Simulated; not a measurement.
**TiRu3: a trial structure relaxed**

Aim: relax TiRu3 from this start, A15 type (Pm-3n, No. 223), and see where it ends.

Computed with an electronic-structure code (DFT PBE, scalar-relativistic, plane waves, PAW, unless a step's input says otherwise).

**1. Starting point**

The structure is cubic, space group Pm-3n (No. 223). Conventional cell: a = 4.893 Å, b = 4.893 Å, c = 4.893 Å, α = 90.00°, β = 90.00°, γ = 90.00°. Around Ti (site symmetry m-3) lie 12 Ru at 2.74 Å. Around Ru (site symmetry -4m2) lie 2 Ru at 2.45 Å and 4 Ti at 2.74 Å.

As a file:

```cif
data_structure
_symmetry_space_group_name_H-M 'P 1'
_symmetry_Int_Tables_number 1
_cell_length_a 4.8935
_cell_length_b 4.8935
_cell_length_c 4.8935
_cell_angle_alpha 90.000
_cell_angle_beta 90.000
_cell_angle_gamma 90.000
_cell_volume 117.18
loop_
_atom_site_label
_atom_site_type_symbol
_atom_site_fract_x
_atom_site_fract_y
_atom_site_fract_z
_atom_site_occupancy
Ti1 Ti 0.00000 0.00000 0.00000 1
Ti2 Ti 0.50000 0.50000 0.50000 1
Ru1 Ru 0.00000 0.50000 0.25000 1
Ru2 Ru 0.00000 0.50000 0.75000 1
Ru3 Ru 0.25000 0.00000 0.50000 1
Ru4 Ru 0.75000 0.00000 0.50000 1
Ru5 Ru 0.50000 0.75000 0.00000 1
Ru6 Ru 0.50000 0.25000 0.00000 1
```

**2. Quick check of gap, pressure and forces**

The input, input.yaml:

```yaml
crystal:
  lattice:
    - [4.8934626623, 0.0, 0.0]
    - [0.0, 4.8934626623, 0.0]
    - [0.0, 0.0, 4.8934626623]
  atoms:
    - { symbol: Ti, position: [0.0, 0.0, 0.0] }
    - { symbol: Ti, position: [0.5, 0.5, 0.5] }
    - { symbol: Ru, position: [0.0, 0.5, 0.25] }
    - { symbol: Ru, position: [0.0, 0.5, 0.75] }
    - { symbol: Ru, position: [0.25, 0.0, 0.5] }
    - { symbol: Ru, position: [0.75, 0.0, 0.5] }
    - { symbol: Ru, position: [0.5, 0.75, 0.0] }
    - { symbol: Ru, position: [0.5, 0.25, 0.0] }
basis:
  ecutwfc: 420
kpoints:
  mp_grid: { grid: [4, 4, 4] }
hamiltonian:
  xc: pbe
scf:
  occupations: { method: gaussian, width: 0.1 }
  lower_state_search: "off"
output:
  forces: true
  stress: true
  eigenvalues: true
```

Run with:

```bash
$ dft run input.yaml --threads 1 --pin off --max-ram 2560MiB --backend cpu --events-out ev --progress --plain --runs-dir out
```

The log of the run, cut to the lines that bear on the results:

```text
[...]
SCF converged after 6 iterations
Free energy (F): -40271.126603 eV
[...]
E sigma→0 (E₀):  -40271.076735 eV
Entropy (-TS):   -0.099736 eV (-12.467 meV/atom)
Fermi energy:    20.164797 eV
[...]
--- Forces (eV/Å), atoms counted from 1 ---
  atom   1  Ti     0.00000000    -0.00000000     0.00000000
  atom   2  Ti     0.00000000     0.00000000     0.00000000
  atom   3  Ru    -0.00000000     0.00000000    -0.00000000
  atom   4  Ru     0.00000000     0.00000000     0.00000000
  atom   5  Ru    -0.00000000     0.00000000     0.00000000
  atom   6  Ru     0.00000000    -0.00000000     0.00000000
  atom   7  Ru    -0.00000000     0.00000000     0.00000000
  atom   8  Ru     0.00000000     0.00000000     0.00000000
[...]
--- Stress (GPa, compression-positive) ---
       -0.311311       0.000000       0.000000
       -0.000000      -0.311311       0.000000
        0.000000       0.000000      -0.311311
  P = ⅓ Tr σ = -0.3113 GPa (-3.113 kbar)
--- Band table (eV; the first three rows and the last of 10) ---
[...]
```

It took 3.7 s on 1 thread of Intel Xeon Platinum 8488C (Sapphire Rapids), shared host; peak memory 0.44 GiB.

The probe gives pressure -0.3 GPa, largest force 0.00 eV/Å, gap on this mesh none (metal). By this gap the next run takes a mesh of 8×8×8.

**3. Full relaxation**

Edit input.yaml of step 2 so:

```diff
@@ -17,3 +17,3 @@
 kpoints:
-  mp_grid: { grid: [4, 4, 4] }
+  mp_grid: { grid: [8, 8, 8] }
 hamiltonian:
@@ -22,3 +22,2 @@
   occupations: { method: gaussian, width: 0.1 }
-  lower_state_search: "off"
 output:
@@ -27 +26,6 @@
   eigenvalues: true
+relax:
+  adjacent_minimum: "off"
+  f_tol: 0.01
+  max_steps: 80
+  cell: { stress_tol: 0.05 }
```

Run with:

```bash
$ dft run input.yaml --threads 1 --pin off --max-ram 2560MiB --backend cpu --events-out ev --progress --plain --runs-dir out
```

The log of the run, cut to the lines that bear on the results:

```text
Warning: RAYON_NUM_THREADS=1 ignored (pool sized by the plan → 1); use --threads N
[...]
Pseudopotentials: kind: paw
Pseudopotential: Ti, paw, valence charge 12, recommended cutoff 420 eV (normal), Ti.paw
Pseudopotential: Ru, paw, valence charge 16, recommended cutoff 420 eV (normal), Ru.paw
Functional definition: PBE
[...]
Crystal: 8 atoms, lattice volume = 117.179 Å³
Basis set: ecut = 420 eV, 2301 PW (Γ), exchange–correlation on 72×72×72 points (8 copies of the dense FFT grid, shifted against one another)
Bands: 72, of which v1, the nominal top of the filled ones, is band 60 counted from 1 (59 counted from 0)
Symmetry: 48 space group operations
Space group: Pm-3n (ITA 223), of the structure as read, at distance tolerance 4.9e-5 Å
k-points: 35 of 512
[...]
SCF iter   1: F=—  HF=-40271.126302 eV  |F-HF|=—  |Δ(HF+E_count)|=         —  Δρ=1.46e-2  dr2=3.12e-1  ethr=1.77e-3  ⟨swp⟩=4.0  Hψ=7222  notcnv=0
[...]
  P = ⅓ Tr σ = -0.0001 GPa (-0.001 kbar)
--- Band table (eV; the first three rows and the last of 35) ---
[...]
--- Relaxed structure (3 steps of the walk, 2 accepted, 1 SCFs on fresh bases) ---
  F+E_penalty+E_count = -40271.10170942 eV   max|allowed force component| = 5.089e-17 eV/Å   (the final SCF, on the basis selected at the relaxed cell)
  cell:  # Å, volume = 117.2341 Å³
    - [4.894233676335084, -5.135813185032629e-34, 0.0]
    - [-5.135813185032629e-34, 4.894233676335084, 2.5679065925163143e-34]
    - [0.0, 2.5679065925163143e-34, 4.894233676335084]
  atoms:
    - { symbol: Ti, position: [-5.342432581267531e-36, 4.189389578116266e-36, -1.844868805042025e-36] }
    - { symbol: Ti, position: [0.5, 0.5, 0.5] }
    - { symbol: Ru, position: [-1.3452168370098112e-36, 0.5, 0.25] }
    - { symbol: Ru, position: [-7.904750366048126e-36, 0.5, 0.75] }
    - { symbol: Ru, position: [0.25, 4.1496736524521663e-35, 0.5] }
    - { symbol: Ru, position: [0.75, -7.657486699816794e-35, 0.5] }
    - { symbol: Ru, position: [0.5, 0.75, 1.1274198253034595e-35] }
    - { symbol: Ru, position: [0.5, 0.25, -1.8448688050420244e-36] }
```

It took 60 s on 1 thread of Intel Xeon Platinum 8488C (Sapphire Rapids), shared host; peak memory 0.58 GiB.

Relaxation path:

| step | energy from step 1 (eV/cell) | largest force component (eV/Å) | pressure (GPa) | volume (Å³) |
| --- | --- | --- | --- | --- |
| 1 | 0.0000 | 0.0000 | 0.11 | 117.18 |
| 2 | 0.0000 | 0.0000 | -0.12 | 117.29 |
| 3 | 0.0000 | 0.0000 | 0.00 | 117.23 |
| 4 | 0.0000 | 0.0000 | 0.00 | 117.23 |

Step 1 is the start. Step 4 repeats the geometry before it on a plane-wave basis chosen anew for that cell, so its energy need not be comparable with the rows above. Step 2 was tried and not accepted.

|  | before | after | change |
| --- | --- | --- | --- |
| a (Å) | 4.893 | 4.894 | 0.0 % |
| b (Å) | 4.893 | 4.894 | 0.0 % |
| c (Å) | 4.893 | 4.894 | 0.0 % |
| volume (Å³/atom) | 14.65 | 14.65 | 0.0 % |
| shortest distance (Å) | 2.447 | 2.447 | 0.0 % |
| space group (0.01 Å) | Pm-3n | Pm-3n | same |

The run keeps the 48 symmetry operations of the start, so it could not have lowered the symmetry.

**4. Changing settings: xc_grid 3**

Edit input.yaml of step 3 so:

```diff
@@ -2,5 +2,5 @@
   lattice:
-    - [4.8934626623, 0.0, 0.0]
-    - [0.0, 4.8934626623, 0.0]
-    - [0.0, 0.0, 4.8934626623]
+    - [4.8942336763, 0.0, 0.0]
+    - [0.0, 4.8942336763, 0.0]
+    - [0.0, 0.0, 4.8942336763]
   atoms:
@@ -16,2 +16,3 @@
   ecutwfc: 420
+  xc_grid: 3
 kpoints:
@@ -24,8 +25,3 @@
   forces: true
+  eigenvalues: true
   stress: true
-  eigenvalues: true
-relax:
-  adjacent_minimum: "off"
-  f_tol: 0.01
-  max_steps: 80
-  cell: { stress_tol: 0.05 }
```

Run with:

```bash
$ dft run input.yaml --threads 1 --pin off --max-ram 2560MiB --backend cpu --events-out ev --progress --plain --runs-dir out
```

The log of the run, cut to the lines that bear on the results:

```text
Warning: RAYON_NUM_THREADS=1 ignored (pool sized by the plan → 1); use --threads N
[...]
Pseudopotentials: kind: paw
Pseudopotential: Ti, paw, valence charge 12, recommended cutoff 420 eV (normal), Ti.paw
Pseudopotential: Ru, paw, valence charge 16, recommended cutoff 420 eV (normal), Ru.paw
Functional definition: PBE
[...]
Crystal: 8 atoms, lattice volume = 117.234 Å³
Basis set: ecut = 420 eV, 2301 PW (Γ), exchange–correlation on 108×108×108 points (27 copies of the dense FFT grid, shifted against one another)
Bands: 72, of which v1, the nominal top of the filled ones, is band 60 counted from 1 (59 counted from 0)
Symmetry: 48 space group operations
Space group: Pm-3n (ITA 223), of the structure as read, at distance tolerance 4.9e-5 Å
k-points: 35 of 512
[...]
SCF iter   1: F=—  HF=-40271.126292 eV  |F-HF|=—  |Δ(HF+E_count)|=         —  Δρ=1.46e-2  dr2=3.12e-1  ethr=1.77e-3  ⟨swp⟩=4.0  Hψ=7232  notcnv=0
[...]
SCF converged after 7 iterations
Free energy (F): -40271.101713 eV
[...]
E sigma→0 (E₀):  -40271.069346 eV
Entropy (-TS):   -0.064734 eV (-8.092 meV/atom)
Fermi energy:    20.112090 eV
[...]
--- Forces (eV/Å), atoms counted from 1 ---
  atom   1  Ti     0.00000000     0.00000000     0.00000000
  atom   2  Ti     0.00000000    -0.00000000     0.00000000
  atom   3  Ru     0.00000000     0.00000000     0.00000000
  atom   4  Ru     0.00000000    -0.00000000     0.00000000
  atom   5  Ru    -0.00000000    -0.00000000     0.00000000
  atom   6  Ru    -0.00000000     0.00000000     0.00000000
  atom   7  Ru     0.00000000    -0.00000000     0.00000000
  atom   8  Ru    -0.00000000    -0.00000000     0.00000000
[...]
--- Stress (GPa, compression-positive) ---
       -0.000320       0.000000       0.000000
       -0.000000      -0.000320       0.000000
        0.000000       0.000000      -0.000320
  P = ⅓ Tr σ = -0.0003 GPa (-0.003 kbar)
--- Band table (eV; the first three rows and the last of 35) ---
[...]
```

Run time: 13 s. Hardware: 1 thread of Intel Xeon Platinum 8488C (Sapphire Rapids), shared host; peak memory 0.59 GiB.

```
    run     ending  energy change  pressure (GPa)  gap (eV)  force (eV/Å)  cycles  time
 step 3  converged              0             0.0      0.00          0.00       -  60 s
variant  converged   0.0 meV/atom             0.0      0.00          0.00       7  13 s
```

Changing the numerical grids hardly moves the energy: 0.0 meV/atom.

**5. Stability test: the unmoved cell on a coarse mesh**

The input, input.yaml:

```yaml
crystal:
  lattice:
    - [4.8942336763, 0.0, 0.0]
    - [0.0, 4.8942336763, 0.0]
    - [0.0, 0.0, 4.8942336763]
  atoms:
    - { symbol: Ti, position: [0.0, 0.0, 0.0] }
    - { symbol: Ti, position: [0.5, 0.5, 0.5] }
    - { symbol: Ru, position: [0.0, 0.5, 0.25] }
    - { symbol: Ru, position: [0.0, 0.5, 0.75] }
    - { symbol: Ru, position: [0.25, 0.0, 0.5] }
    - { symbol: Ru, position: [0.75, 1.0, 0.5] }
    - { symbol: Ru, position: [0.5, 0.75, 0.0] }
    - { symbol: Ru, position: [0.5, 0.25, 0.0] }
basis:
  ecutwfc: 420
kpoints:
  mp_grid: { grid: [6, 6, 6] }
hamiltonian:
  xc: pbe
scf:
  occupations: { method: gaussian, width: 0.1 }
output:
  forces: true
  stress: true
  eigenvalues: true
```

Run with:

```bash
$ dft run input.yaml --threads 1 --pin off --max-ram 2560MiB --backend cpu --events-out ev --progress --plain --runs-dir out
```

The log of the run, cut to the lines that bear on the results:

```text
Warning: RAYON_NUM_THREADS=1 ignored (pool sized by the plan → 1); use --threads N
[...]
Pseudopotentials: kind: paw
Pseudopotential: Ti, paw, valence charge 12, recommended cutoff 420 eV (normal), Ti.paw
Pseudopotential: Ru, paw, valence charge 16, recommended cutoff 420 eV (normal), Ru.paw
Functional definition: PBE
[...]
Crystal: 8 atoms, lattice volume = 117.234 Å³
Basis set: ecut = 420 eV, 2301 PW (Γ), exchange–correlation on 72×72×72 points (8 copies of the dense FFT grid, shifted against one another)
Bands: 72, of which v1, the nominal top of the filled ones, is band 60 counted from 1 (59 counted from 0)
Symmetry: 48 space group operations
Space group: Pm-3n (ITA 223), of the structure as read, at distance tolerance 4.9e-5 Å
k-points: 20 of 216
[...]
SCF iter   1: F=—  HF=-40271.070830 eV  |F-HF|=—  |Δ(HF+E_count)|=         —  Δρ=1.55e-2  dr2=4.20e-1  ethr=1.77e-3  ⟨swp⟩=4.2  Hψ=4229  notcnv=0
[...]
SCF converged after 6 iterations
Free energy (F): -40271.038662 eV
[...]
E sigma→0 (E₀):  -40270.998702 eV
Entropy (-TS):   -0.079921 eV (-9.990 meV/atom)
Fermi energy:    20.118371 eV
[...]
--- Forces (eV/Å), atoms counted from 1 ---
  atom   1  Ti     0.00000000    -0.00000000    -0.00000000
  atom   2  Ti     0.00000000    -0.00000000    -0.00000000
  atom   3  Ru    -0.00000000     0.00000000    -0.00000000
  atom   4  Ru    -0.00000000     0.00000000     0.00000000
  atom   5  Ru    -0.00000000    -0.00000000     0.00000000
  atom   6  Ru     0.00000000     0.00000000     0.00000000
  atom   7  Ru     0.00000000    -0.00000000     0.00000000
  atom   8  Ru    -0.00000000    -0.00000000     0.00000000
[...]
--- Stress (GPa, compression-positive) ---
        0.069280       0.000000       0.000000
        0.000000       0.069280       0.000000
        0.000000       0.000000       0.069280
  P = ⅓ Tr σ = 0.0693 GPa (0.693 kbar)
--- Band table (eV; the first three rows and the last of 20) ---
[...]
```

It took 6.8 s on 1 thread of Intel Xeon Platinum 8488C (Sapphire Rapids), shared host; peak memory 0.49 GiB.

[end of part 1 of 2]
